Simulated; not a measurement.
**The first electron to leave Lu¹³⁺**

Lu¹³⁺ stands in [Kr] 4d10 4f10 5s2. From which sub-shell is an electron easiest to take? Each removal is a run of its own. The parent's configuration is the lowest that an earlier search found at this level.

Method: scalar-relativistic Kohn-Sham, LDA (Slater exchange, Perdew-Wang correlation), spin-polarised, spherical densities, finite nucleus; open shells are filled with parallel spins first. Code: a radial shooting solver on a logarithmic mesh, Libxc functionals.

3 further runs of the same task are left out: 3 set aside as unsound or not needed.

### 1 The system

| Item | Value |
| --- | --- |
| element | lutetium (Z = 71) |
| charge | +13 |
| electrons | 58 |
| configuration | [Kr] 4d10 4f10 5s2 |
| nuclear rms radius | 5.37 fm |

The outer shells:

Lu¹³⁺
```
[Kr] core
4d [↑↓][↑↓][↑↓][↑↓][↑↓]
4f [↑↓][↑↓][↑↓][↑ ][↑ ][↑ ][↑ ]
5s [↑↓]
```

In the logs a row gives level, spin channel, occupation and eigenvalue; Etot, Ekin, Encl (electron-nucleus), Eh (Hartree) and Exc are energies, all in hartree; err is the last residual, it the number of iterations.

### 2 The parent, Lu¹³⁺

The parent was computed earlier with the same settings: E = -14497.455541 hartree. Its outer levels (eV):

| level | occupation | energy (eV) |
| --- | --- | --- |
| 4p up | 3 | -626.95 |
| 4p down | 3 | -622.47 |
| 4d up | 5 | -459.08 |
| 4d down | 5 | -454.73 |
| 5s up | 1 | -289.16 |
| 5s down | 1 | -286.96 |
| 4f up | 7 | -271.12 |
| 4f down | 3 | -266.82 |

### 3 Remove 4f: [Kr] 4d10 4f9 5s2

Settings of this run:

```text
Z 71
configuration [Kr] 4d10 4f9 5s2
relativity scalar-relativistic
functional lda,pw
spin polarised
nucleus finite rms 5.37 fm
c 137.035999084
```

Log:

```text
1s      1   1.0000       -2333.01147055
2s      1   1.0000        -406.75831635
2p      1   3.0000        -359.44993031
3s      1   1.0000        -101.16564578
3p      1   3.0000         -86.96095148
3d      1   5.0000         -69.83643269
4s      1   1.0000         -29.11113033
4p      1   3.0000         -24.37309520
4d      1   5.0000         -18.18037691
4f      1   7.0000         -11.24469092
5s      1   1.0000         -11.58497851
1s      2   1.0000       -2333.01195376
2s      2   1.0000        -406.75234089
2p      2   3.0000        -359.44560191
3s      2   1.0000        -101.04212730
3p      2   3.0000         -86.83779706
3d      2   5.0000         -69.74044569
4s      2   1.0000         -28.89088196
4p      2   3.0000         -24.15954638
4d      2   5.0000         -17.97318960
4f      2   2.0000         -11.03769288
5s      2   1.0000         -11.48214352
Etot -14487.038245403102
Ekin 15827.903379167241
Encl -35048.02203446005
Eh 5012.755552727858
Exc -279.67514283814774
err 1.0933974822745264e-09
it 15
```

E − E(parent) = 283.47 eV.

### 4 Remove 5s: [Kr] 4d10 4f10 5s1

Settings of this run:

```text
Z 71
configuration [Kr] 4d10 4f10 5s1
relativity scalar-relativistic
functional lda,pw
spin polarised
nucleus finite rms 5.37 fm
c 137.035999084
```

Log:

```text
1s      1   1.0000       -2332.70864458
2s      1   1.0000        -406.38931499
2p      1   3.0000        -359.08834179
3s      1   1.0000        -100.71532841
3p      1   3.0000         -86.51232038
3d      1   5.0000         -69.39555781
4s      1   1.0000         -28.73215331
4p      1   3.0000         -24.01160323
4d      1   5.0000         -17.83794026
4f      1   7.0000         -10.91820973
5s      1   1.0000         -11.47475251
1s      2   1.0000       -2332.70098786
2s      2   1.0000        -406.38005522
2p      2   3.0000        -359.08045030
3s      2   1.0000        -100.61522378
3p      2   3.0000         -86.41244578
3d      2   5.0000         -69.31681191
4s      2   1.0000         -28.55093890
4p      2   3.0000         -23.83341674
4d      2   5.0000         -17.66062317
4f      2   3.0000         -10.73412234
5s      2   0.0000         -11.31134940
Etot -14486.52979611962
Ekin 15826.254753448271
Encl -35066.08668438558
Eh 5033.622921766688
Exc -280.3207869490042
err 8.907994189048732e-09
it 15
```

E − E(parent) = 297.30 eV.

### 5 Remove 4d: [Kr] 4d9 4f10 5s2

Settings of this run:

```text
Z 71
configuration [Kr] 4d9 4f10 5s2
relativity scalar-relativistic
functional lda,pw
spin polarised
nucleus finite rms 5.37 fm
c 137.035999084
```

Log:

```text
1s      1   1.0000       -2333.28040685
2s      1   1.0000        -406.99764528
2p      1   3.0000        -359.69766895
3s      1   1.0000        -101.22851986
3p      1   3.0000         -87.02675070
3d      1   5.0000         -69.92781018
4s      1   1.0000         -29.15610757
4p      1   3.0000         -24.41783590
4d      1   5.0000         -18.22456687
4f      1   7.0000         -11.27257683
5s      1   1.0000         -11.59683419
1s      2   1.0000       -2333.27964520
2s      2   1.0000        -406.96757169
2p      2   3.0000        -359.67310077
3s      2   1.0000        -101.11427348
3p      2   3.0000         -86.91185378
3d      2   5.0000         -69.82910326
4s      2   1.0000         -28.92780411
4p      2   3.0000         -24.19616722
4d      2   4.0000         -18.00969568
4f      2   3.0000         -11.06500109
5s      2   1.0000         -11.50043430
Etot -14480.110330543035
Ekin 15820.770512990752
Encl -35029.27798469803
Eh 5007.801849858453
Exc -279.4047086942132
err 1.326223378727967e-09
it 15
```

E − E(parent) = 471.99 eV.

### 6 Remove 4p: [Ar] 3d10 4s2 4p5 4d10 4f10 5s2

Settings of this run:

```text
Z 71
configuration [Ar] 3d10 4s2 4p5 4d10 4f10 5s2
relativity scalar-relativistic
functional lda,pw
spin polarised
nucleus finite rms 5.37 fm
c 137.035999084
```

Log:

```text
1s      1   1.0000       -2333.47756537
2s      1   1.0000        -407.03982890
2p      1   3.0000        -359.75597366
3s      1   1.0000        -101.27493165
3p      1   3.0000         -87.07467450
3d      1   5.0000         -69.96361285
4s      1   1.0000         -29.18682828
4p      1   3.0000         -24.44664985
4d      1   5.0000         -18.24870107
4f      1   7.0000         -11.29636825
5s      1   1.0000         -11.60142059
1s      2   1.0000       -2333.45189760
2s      2   1.0000        -407.01872481
2p      2   3.0000        -359.73034869
3s      2   1.0000        -101.15449528
3p      2   3.0000         -86.95259089
3d      2   5.0000         -69.86429453
4s      2   1.0000         -28.95292868
4p      2   2.0000         -24.22012943
4d      2   5.0000         -18.03175009
4f      2   3.0000         -11.08703574
5s      2   1.0000         -11.50873167
Etot -14473.931845811616
Ekin 15813.496667418398
Encl -35013.74578763411
Eh 5005.578777891013
Exc -279.2615034869184
err 1.300837427635145e-09
it 15
```

E − E(parent) = 640.11 eV.

### 7 Results

| case | final configuration | Δ-SCF (eV) | −ε of the level emptied (eV) |
| --- | --- | --- | --- |
| remove 4f | [Kr] 4d10 4f9 5s2 | 283.47 | 266.82 |
| remove 5s | [Kr] 4d10 4f10 5s1 | 297.30 | 286.96 |
| remove 4d | [Kr] 4d9 4f10 5s2 | 471.99 | 454.73 |
| remove 4p | [Ar] 3d10 4s2 4p5 4d10 4f10 5s2 | 640.11 | 622.47 |

What this shows: The 4f electron leaves first, at 283.47 eV; the next cheapest, 5s, costs 297.30 eV. 4f is also the highest occupied level of the parent. NIST lists 305 eV (theoretical); its ground configuration differs from the one found lowest here for the ion. Open shells are spherical and high-spin; term and fine-structure splittings are not resolved. Spin-orbit splitting is averaged out at the scalar-relativistic level.

Cost: 5 timed runs behind this took 0.29 to 0.31 s of wall time each (median 0.3 s), on one thread (processor not recorded).
